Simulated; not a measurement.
# MgSnP2 (II-IV-V2 ordering on zincblende lattice): optics runs under varied settings

Which of these optics inputs for MgSnP2 (II-IV-V2 ordering on zincblende lattice) end well? Each is run as it stands.

Program: an electronic-structure code. Level of theory: plane waves, PAW; the settings change from run to run, as each input shows. These are calculated values, not measurements.

2 further runs of the same task are left out: 2 that didn't finish.

### Step 1. The starting structure

It takes space group R3m (No. 160, trigonal). Conventional cell: a = 4.138 Å, b = 4.138 Å, c = 20.330 Å, α = 90.00°, β = 90.00°, γ = 120.00°. Around Mg (site symmetry 3m) lie 4 P at 2.47 to 2.64 Å. Sn (site symmetry 3m) has 4 P at 2.43 to 2.62 Å as nearest neighbours. P (site symmetry 3m) is surrounded by 1 Sn at 2.43 Å and 3 Mg at 2.47 Å. P (site symmetry 3m) has 3 Sn at 2.62 Å and 1 Mg at 2.64 Å as nearest neighbours.

As a file:

```xyz
4
Lattice="2.0689 1.1945 6.7767 -2.0689 1.1945 6.7767 0.0000 -2.3889 6.7767" Properties=species:S:1:pos:R:3 pbc="T T T"
Mg    2.0689    1.1945    6.9379
Sn    0.0000    0.0000    9.9975
P     0.0000    0.0000    7.5714
P     0.0000    0.0000   17.8479
```

Cell and atoms come from an earlier r2SCAN relaxation. No run includes spin-orbit coupling, which matters for Sn.

For scale, an earlier run with the standard settings (PBE, 6×6×6, gaussian width 0.1 eV, scissors 0 eV) gave tallest peak of ε₂: 16.6 at 4.70 eV.

### Step 2. Input 1

input.yaml reads:

```yaml
crystal:
  lattice:
    - [2.068870209, 1.1944627721, 6.7767425307]
    - [-2.068870209, 1.1944627721, 6.7767425307]
    - [0.0, -2.3889255442, 6.7767425307]
  atoms:
    - { symbol: Mg, position: [1.0079247156, 0.0079247156, 0.0079247156] }
    - { symbol: Sn, position: [0.491756403, 0.491756403, 0.491756403] }
    - { symbol: P, position: [0.3724192581, 0.3724192581, 0.3724192581] }
    - { symbol: P, position: [0.8778996232, 0.8778996232, 0.8778996232] }
kpoints:
  mp_grid: { grid: [4, 4, 4] }
hamiltonian:
  xc: lda
scf:
  occupations: { method: fermi_dirac, width: 0.02 }
output:
  optics:
    e_range: [0, 20]
    de: 0.05
    sigma: 0.25
    scissors: 0
    scheme: gaussian
    drude_damping: 0.2
    bands: { spectra_wanted_up_to: 20 }
```

On the command line:

```console
$ dft run input.yaml --threads 4 --pin off --max-ram 3686MiB --backend cpu --events-out ev --progress --plain --runs-dir out
```

The program printed:

```text
Warning: RAYON_NUM_THREADS=4 ignored (pool sized by the plan → 4); use --threads N
basis.fft_grid_basis auto: the FFT boxes are laid along the combinations [[1, 0, -1], [0, 1, -1], [0, 0, 1]] of the cell's own vectors, 4.138, 4.138 and 7.185 Å long. The dense box has 30×30×50 points. Along the cell's own vectors, as sized, it would have 50×50×50, 2.78 times as many. Of the 6 symmetry operations that the crystal satisfies within crystal.symmetry.tolerance (time reversal apart; of a slab, those that keep its plane) the dense box along the cell's own vectors carries 6, and the one as laid loses 4 of those. basis.fft_grid_basis: typed keeps the cell's own vectors: state it where this run's energies or levels are differenced outside the engine with another run's, or held beside a run that keeps those vectors.
Engine: dft, aarch64-unknown-linux-gnu
Pseudopotentials: kind: paw
Pseudopotential: Mg, paw, valence charge 10, recommended cutoff 420 eV (normal), Mg.paw
Pseudopotential: Sn, paw, valence charge 14, recommended cutoff 420 eV (normal), Sn.paw
Pseudopotential: P, paw, valence charge 5, recommended cutoff 420 eV (normal), P.paw
Functional definition: SPW92
  exchange = slater_x
  correlation = pw_c
Crystal: 4 atoms, lattice volume = 100.480 Å³
Basis set: ecut = 420 eV, 1925 PW (Γ), FFT grids on a1−a3, a2−a3, a3
Bands: 21, of which v1, the nominal top of the filled ones, is band 17 counted from 1 (16 counted from 0)
Symmetry: 6 space group operations
Space group: R3m (ITA 160), of the structure as read, at distance tolerance 4.6e-5 Å
k-points: 13 of 64 (time reversal used)
Non-local potential: Mg, projectors of the file, l = 0: 3, l = 1: 2, l = 2: 1
Non-local potential: Sn, projectors of the file, l = 0: 2, l = 1: 2, l = 2: 2, l = 3: 2
Non-local potential: P, projectors of the file, l = 0: 2, l = 1: 2, l = 2: 2
PAW form: soft (Blöchl's): semilocal exchange-correlation on the pseudo side does not see the compensation charge
PAW frozen core: Mg, regenerated for the run's functional, and the local potential with it (the file was generated under x = pbe(κ = 0.804, μ = 0.2195149727645171), c = pbe(β = 0.06672455060314922))
PAW frozen core: Sn, regenerated for the run's functional, and the local potential with it (the file was generated under x = pbe(κ = 0.804, μ = 0.2195149727645171), c = pbe(β = 0.06672455060314922))
PAW frozen core: P, regenerated for the run's functional, and the local potential with it (the file was generated under x = pbe(κ = 0.804, μ = 0.2195149727645171), c = pbe(β = 0.06672455060314922))
PAW one-centre angular grid: Mg, 110 points (default); XC on 64 Gauss nodes
PAW one-centre angular grid: Sn, 590 points (default); XC on 64 Gauss nodes
PAW one-centre angular grid: P, 110 points (default); XC on 64 Gauss nodes
Initial density: superposition of atomic densities (neutral atoms: chi_scale 0, normalization atom), corrected by the library's trained network
Initial wavefunctions: pseudopotential atomic-orbital guess
Functional: x = slater, c = lda
SCF iter   1: F=—  HF=-9233.849818 eV  |F-HF|=—  |Δ(HF+E_count)|=         —  Δρ=6.05e-3  dr2=2.61e-2  ethr=1.77e-3  ⟨swp⟩=7.5  Hψ=1565  notcnv=0
preconditioner: auto → LDOS  [insulator: Δε(μ)=0.243 eV  Ē_g=7.672 eV  σ=0.020 eV  W_gap=0.52  n_scr=22 (ndim 8)  ℏωp=14.8 eV  f_vac=0.012  D(μ)=0.83/eV (n_scr^D=2)  ε∞_Penn≈4.7  β→1.0]
SCF iter   2: F=—  HF=-9233.842683 eV  |F-HF|=—  |Δ(HF+E_count)|=   7.14e-3  Δρ=2.87e-3  dr2=1.72e-2  ethr=7.67e-5  ⟨swp⟩=3.4  Hψ=707  notcnv=0
preconditioner: auto → Resta (q_TF=auto, 2.277 Å⁻¹)  ε∞=4.7  [insulator: Δε(μ)=0.178 eV  Ē_g=7.679 eV  σ=0.020 eV  W_gap=0.52  n_scr=22 (ndim 8)  ℏωp=14.8 eV  f_vac=0.010  D(μ)=0.84/eV (n_scr^D=2)  ε∞_Penn≈4.7  β→0.5]
SCF iter   3: F=—  HF=-9233.837176 eV  |F-HF|=—  |Δ(HF+E_count)|=   5.51e-3  Δρ=7.05e-4  dr2=5.32e-4  ethr=5.07e-5  ⟨swp⟩=3.0  Hψ=566  notcnv=0
SCF iter   4: F=—  HF=-9233.837013 eV  |F-HF|=—  |Δ(HF+E_count)|=   1.62e-4  Δρ=1.42e-4  dr2=4.64e-5  ethr=1.56e-6  ⟨swp⟩=2.0  Hψ=340  notcnv=0
SCF iter   5: F=—  HF=-9233.837001 eV  |F-HF|=—  |Δ(HF+E_count)|=   1.25e-5  Δρ=3.21e-5  dr2=1.91e-6  ethr=1.36e-7  ⟨swp⟩=2.4  Hψ=417  notcnv=0
SCF iter   6: F=—  HF=-9233.837001 eV  |F-HF|=—  |Δ(HF+E_count)|=   1.51e-7  Δρ=9.98e-6  dr2=1.67e-7  ethr=5.62e-9  ⟨swp⟩=2.7  Hψ=544  notcnv=0
SCF iter   7: F=—  HF=-9233.837001 eV  |F-HF|=—  |Δ(HF+E_count)|=   1.44e-8  Δρ=3.17e-6  dr2=2.03e-8  ethr=4.92e-10  ⟨swp⟩=2.8  Hψ=473  notcnv=0
SCF iter   8: F=—  HF=-9233.837001 eV  |F-HF|=—  |Δ(HF+E_count)|=   1.76e-9  Δρ=9.45e-7  dr2=1.52e-9  ethr=5.98e-11  ⟨swp⟩=3.0  Hψ=513  notcnv=0
SCF iter   9: F=—  HF=-9233.837001 eV  |F-HF|=—  |Δ(HF+E_count)|=  1.09e-11  Δρ=2.09e-7  dr2=5.98e-11  ethr=4.48e-12  ⟨swp⟩=3.0  Hψ=528  notcnv=0
SCF iter  10: F=-9233.837001 eV  HF=-9233.837001 eV  |F-HF|=1.82e-12  |Δ(HF+E_count)|=    0.00e0  Δρ=5.62e-8  dr2=5.44e-12  ethr=1.00e-12  ⟨swp⟩=4.0  Hψ=880  notcnv=0
SCF 1 converged in 10 iterations: F = -9233.837001 eV  dr2 = 5.44e-12
NSCF: frozen V_eff on 13 k-points
Optics k sum: 0 of 13 k-points
[...]
output.optics: what the bands over the 67 summed would add to eps1, eps2 and the energy-loss function is held between a lower and an upper bound (7 Lanczos steps). eps1, eps2 and their loss function (loss_summed_bands) are given on every row as the summed bands alone make them. Along an axis, on a row where the two bounds hold the loss function to about 1 % of the greater of itself and 0.5 % of |1/eps|, its cell (loss_completed) is given, with the completed eps1 and eps2 that it is formed of (a cell that is left empty reads nan in the table and null in the record). The two bounds hold it so along every axis on all 400 rows up to 20.000 eV. The run works to bound the rows up to 20.000 eV and no higher ones: a peak of the loss function over that energy may be left empty with no warning. To have the run work for it, set output.optics.bands.spectra_wanted_up_to to a higher energy. perfect_screening_sum, loss_f_sum_n_eff and, beside carriers, perfect_screening_limit are those of loss_summed_bands: over the bounded function the two sums would run over rows that are not all bounded, and lack what the bands left out lay past the top of the energy grid. Bounded is said of the bands left out alone, which are those that the basis at basis.ecutwfc holds: it says nothing of that cutoff, of the k-point mesh, of what the sum inside its cells errs by (eps2_relative_error), of the factors of all_electron_strengths, nor of how far the SCF is converged. The bands left out are taken at the k-points, and what their mean over the points' cells stands off that by is in neither bound: the run's estimate of it, which the test of a row counts in, is 0.16 % of |eps| at the most among the values given; where the mean stood off by over 0.5 % the points' spread read 0.1 to 3 times that
SCF converged after 10 iterations
Free energy (F): -9233.837001 eV
Harris-Foulkes:  -9233.837001 eV  (|F-HF|=1.82e-12)
Internal energy: -9233.836007 eV  (E = F + TS)
E sigma→0 (E₀):  -9233.836504 eV
Entropy (-TS):   -0.000994 eV (-0.249 meV/atom)
Fermi energy:    5.623885 eV
--- Per-component energies (eV) ---
  E_band       = -496.811062
  E_kinetic    = 403.590828
  E_local      = -3116.944935  (includes V_loc(G=0)·N_el)
  E_nonlocal   = 140.209928
  E_hartree    = 1368.158870
  E_xc         = -528.229894
  E_vxc        = -255.538317  (∫ρ·V_xc dr)
  E_paw        = -5348.961222  (= ΣΔE_a)
  E_vpaw       = -404.446364  (= ΣTr[D̂ρ^β])
  E_aug_tail   = 0.000006  (compensation charges beyond the density's cutoff)
  E_ewald      = -2152.469669
  E_core_change = 0.810081  (= ΣΔE_core)
  E_smearing   = -0.000994  (= −TS)
  E_closure    = -0.000000  (closes the sum)
  Σ components = -9233.837001   (vs F -9233.837001, Δ=0.00e0)
--- Band table (eV; the first three rows and the last of 13) ---
  k-point 0: bands = ["-68.3957", "-35.8494", "-35.8110", "-35.8110", "-15.9951", "-15.9868", "-15.9868", "-15.9248", "-15.9248", "-6.3015", "-3.9321", "-0.3567", "4.0762", "4.0762", "4.9654", "5.2846", "5.6225", "5.6225", "8.3564", "8.4255", "8.4255"]
  k-point 1: bands = ["-68.3957", "-35.8493", "-35.8116", "-35.8111", "-15.9969", "-15.9830", "-15.9759", "-15.9298", "-15.9249", "-5.7355", "-3.7432", "-0.4074", "1.9036", "3.4215", "3.6711", "4.3004", "5.1503", "6.8795", "8.5104", "9.6864", "9.7247"]
  k-point 2: bands = ["-68.3957", "-35.8492", "-35.8123", "-35.8113", "-16.0027", "-15.9757", "-15.9657", "-15.9343", "-15.9243", "-4.6799", "-3.8882", "-1.2524", "2.2555", "2.4412", "2.9364", "2.9747", "4.8012", "6.7654", "8.9369", "9.1505", "10.5243"]
  k-point 12: bands = ["-68.3957", "-35.8494", "-35.8110", "-35.8110", "-15.9951", "-15.9868", "-15.9868", "-15.9248", "-15.9248", "-6.1880", "-4.3263", "0.8195", "2.8615", "4.1277", "4.1277", "5.4399", "5.4399", "5.9573", "8.7788", "8.7788", "9.2053"]
```

Run time: 84 s. Hardware: 4 threads of Arm Neoverse N1, shared host; peak memory 1 GiB.

From the head of optics.tsv:

```
# eps2_relative_error = 0.0012
# drude_weight_relative_error = 0.3218
# drude_damping_ev = 2e-1
# drude_plasma_energy_squared_ev2(xx yy zz xy xz yz) = 0.134748 0.134748 0.041765 0.000000 -0.000000 -0.000000
# drude_plasma_energy_ev(xx yy zz) = 0.367080 0.367080 0.204365
# f_sum_n_eff(xx yy zz) = 21.329293 21.329293 21.218912 of n_electrons = 34.000000
# n_bands = 67
# n_bands_set_by = photon_energy
# valid_up_to_ev = 26.207767
```

The dielectric function from optics.tsv (yy equals xx), one row in 14 (narrow peaks fall between the rows):

```
E (eV)  ε₂ xx  ε₂ zz  ε₁ xx  ε₁ zz
  0.05  14.31   4.60  16.02  15.04
  0.75   3.15   1.66  12.36  13.66
  1.45   3.37   5.45  10.90  16.53
  2.15   5.15   7.25  11.35   9.89
  2.85   7.98   8.11  14.04  13.90
  3.55  15.73  15.57   7.78  11.04
  4.25  11.80  17.83   4.50   2.41
  4.95  13.03  12.33  -2.23  -6.59
  5.65   8.12   6.61  -3.56  -3.93
  6.35   6.42   5.72  -4.24  -4.22
  7.05   3.85   3.96  -3.75  -3.95
  7.75   2.67   2.34  -3.09  -3.25
  8.45   1.96   1.97  -2.27  -2.39
  9.15   1.57   1.32  -1.99  -2.20
  9.85   1.12   0.88  -1.61  -1.52
 10.55   0.76   0.71  -1.24  -1.20
 11.25   0.61   0.58  -0.91  -0.92
 11.95   0.51   0.45  -0.69  -0.68
 12.65   0.41   0.36  -0.46  -0.49
 13.35   0.31   0.28  -0.31  -0.32
 14.05   0.28   0.24  -0.15  -0.15
 14.75   0.25   0.21  -0.05  -0.05
 15.45   0.20   0.16   0.03   0.03
 16.15   0.14   0.12   0.11   0.13
 16.85   0.11   0.09   0.22   0.23
 17.55   0.09   0.08   0.30   0.31
 18.25   0.08   0.07   0.37   0.38
 18.95   0.07   0.07   0.43   0.44
 19.65   0.06   0.05   0.48   0.48
```

Tallest peaks of ε₂ (mean of the periodic axes): 6.4 at 1.90 eV, 16.0 at 3.70 eV, 15.9 at 4.60 eV. The bands are partly filled, so the low end hangs on the mesh and the damping.

[end of part 1 of 2]
